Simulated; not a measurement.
**U-r2SCAN0/def2-TZVP run of GeH3O (SMILES [O][GeH3])**

Aim: the electronic atomisation energy of GeH3O at U-r2SCAN0/def2-TZVP, from 4 runs. 

Program for the calculation: unnamed code.

53 further runs of the same task are left out: 1 that didn't finish, 52 set aside as unsound or not needed. Runs told in other sessions of the task aren't counted.

### Step 1. Starting point

GeH3O: 5 atoms, total charge 0, spin state doublet. As SMILES, `[O][GeH3]`. The shape is that of a PBE0-D4/def2-TZVP optimisation.

Bond lengths: O1–Ge2 1.795 Å, Ge2–H3 1.536 Å, Ge2–H4 1.536 Å, Ge2–H5 1.537 Å. Angles: O1–Ge2–H3 109.7°, O1–Ge2–H4 109.7°, O1–Ge2–H5 102.4°, H3–Ge2–H4 111.5°, H3–Ge2–H5 111.6°, H4–Ge2–H5 111.6°.

### Step 2. The energy at U-r2SCAN0/def2-TZVP

File input.yaml:

```yaml
crystal:
  periodic: [false, false, false]
  atoms:
    - {symbol: O, position_ang: [-1.443900, 0.418600, 0.777300]}
    - {symbol: Ge, position_ang: [0.072300, -0.056300, -0.056900]}
    - {symbol: H, position_ang: [-0.162200, -0.091200, -1.574700]}
    - {symbol: H, position_ang: [0.548000, -1.418100, 0.471500]}
    - {symbol: H, position_ang: [1.035700, 1.073400, 0.341400]}
basis:
  gaussian: {orbitals: def2-TZVP}
magnetization: {spin_polarized: true, initial_magnetization: 1}
hamiltonian: {xc: {name: r2SCAN0}}
accuracy: high
output: {orbitals: {seedname: orbitals}}
```

Command:

```
dft run input.yaml --threads 1 --pin off --max-ram 3480MiB --events-out events.jsonl --progress --plain --runs-dir runs
```

The program printed:

```text
Warning: RAYON_NUM_THREADS=1 ignored (pool sized by the plan → 1); use --threads N
Functional definition: r2SCAN0
  name "r2SCAN0"
  parameter a = 0.25
  parameter k0 = 0.174
  parameter k1 = 0.065
  parameter a1 = 4.9479
  exchange = (1 - a)*r2scan_x(k0 = k0, k1 = k1, a1 = a1) + a*exact_x
  correlation = r2scan_c
1610 factors; integrals over basis functions are off by at most 4.7e-9 eV
mean field evaluation 1: about -58604.3444 eV, gradient 3.7e1 eV
mean field evaluation 2: about -58572.6335 eV, gradient 9.2e1 eV
mean field evaluation 4: about -58610.7302 eV, gradient 3.2e0 eV
mean field evaluation 8: about -58610.8537 eV, gradient 2.1e-1 eV
mean field evaluation 16: about -58610.8541 eV, gradient 9.0e-4 eV
mean field evaluation 32: about -58610.8541 eV, gradient 9.6e-5 eV
mean field -58610.85412726 eV, -2153.9091613129 hartree, gradient 1.6e-8 eV, S^2 0.755877; 2 other end points of the search recorded, 0 dependent functions left out
reference -58610.85412882 eV, -2153.9091613705 hartree; 22, 21 occupied and 75, 76 virtual orbitals, 1610 factors
Total energy: -58610.85412882 eV, -2153.9091613705 hartree
```

Wall time 88 s (1 thread of Arm Neoverse V1, shared host); peak memory 0.48 GiB.

### Step 3. The Ge atom, same level

File molecule.yaml:

```yaml
crystal:
  periodic: [false, false, false]
  atoms:
    - {symbol: Ge, position_ang: [0.000000, 0.000000, 0.000000]}
basis:
  gaussian:
    orbitals: def2-TZVP
magnetization:
  spin_polarized: true
  initial_magnetization: 2
hamiltonian:
  xc: {name: r2SCAN0}
accuracy: high
```

Command:

```
dft run molecule.yaml --threads 1 --pin off --max-ram 3480MiB --events-out events.jsonl --progress --plain --runs-dir runs
```

The program printed:

```text
Warning: RAYON_NUM_THREADS=1 ignored (pool sized by the plan → 1); use --threads N
[... 8 set-up lines as earlier in the session ...]
486 factors; integrals over basis functions are off by at most 4.4e-9 eV
mean field evaluation 1: about -56514.9002 eV, gradient 4.5e0 eV
mean field evaluation 2: about -56514.9681 eV, gradient 3.0e0 eV
mean field evaluation 4: about -56514.9809 eV, gradient 1.4e-1 eV
mean field evaluation 8: about -56514.9841 eV, gradient 8.1e-4 eV
mean field evaluation 16: about -56514.9841 eV, gradient 4.5e-8 eV
mean field -56514.98414044 eV, -2076.8873599291 hartree, gradient 1.3e-8 eV, S^2 2.005858; 0 other end points of the search recorded, 0 dependent functions left out
reference -56514.98414168 eV, -2076.8873599748 hartree; 17, 15 occupied and 31, 33 virtual orbitals, 486 factors
Total energy: -56514.98414168 eV, -2076.8873599748 hartree
```

Run time: 6 s. Hardware: 1 thread of Arm Neoverse V1, shared host; peak memory 0.16 GiB.

### Step 4. The H atom, same level

File molecule.yaml:

```yaml
crystal:
  periodic: [false, false, false]
  atoms:
    - {symbol: H, position_ang: [0.000000, 0.000000, 0.000000]}
basis:
  gaussian:
    orbitals: def2-TZVP
magnetization:
  spin_polarized: true
  initial_magnetization: 1
hamiltonian:
  xc: {name: r2SCAN0}
accuracy: high
```

Run the same way, it converges to -0.49987 Eh (log not shown).

### Step 5. The O atom at the same level

File job.yaml:

```yaml
basis:
  gaussian: {orbitals: def2-TZVP}
crystal:
  periodic: [false, false, false]
  atoms:
    - {symbol: O, position_ang: [0.000000, 0.000000, 0.000000]}
hamiltonian: {xc: {name: r2SCAN0}}
accuracy: high
magnetization: {spin_polarized: true, initial_magnetization: 2}
```

Run the same way, it converges to -75.05636 Eh (log not shown).

### Step 6. Outcome

At U-r2SCAN0/def2-TZVP:

```
                                    quantity           value
                      molecule: total energy  -2153.90916 Eh
molecule: HOMO energy (highest over α and β)        -8.65 eV
 molecule: LUMO energy (lowest over α and β)        -3.53 eV
                              molecule: ⟨S²⟩           0.756
                       Ge atom: total energy  -2076.88736 Eh
                               Ge atom: ⟨S²⟩           2.006
                        H atom: total energy     -0.49987 Eh
                                H atom: ⟨S²⟩           0.750
                        O atom: total energy    -75.05636 Eh
                                O atom: ⟨S²⟩           2.005
               electronic atomisation energy       12.676 eV
```

Taking the molecule apart into free atoms costs 12.68 eV (292 kcal/mol), before zero-point energy and without spin-orbit coupling.
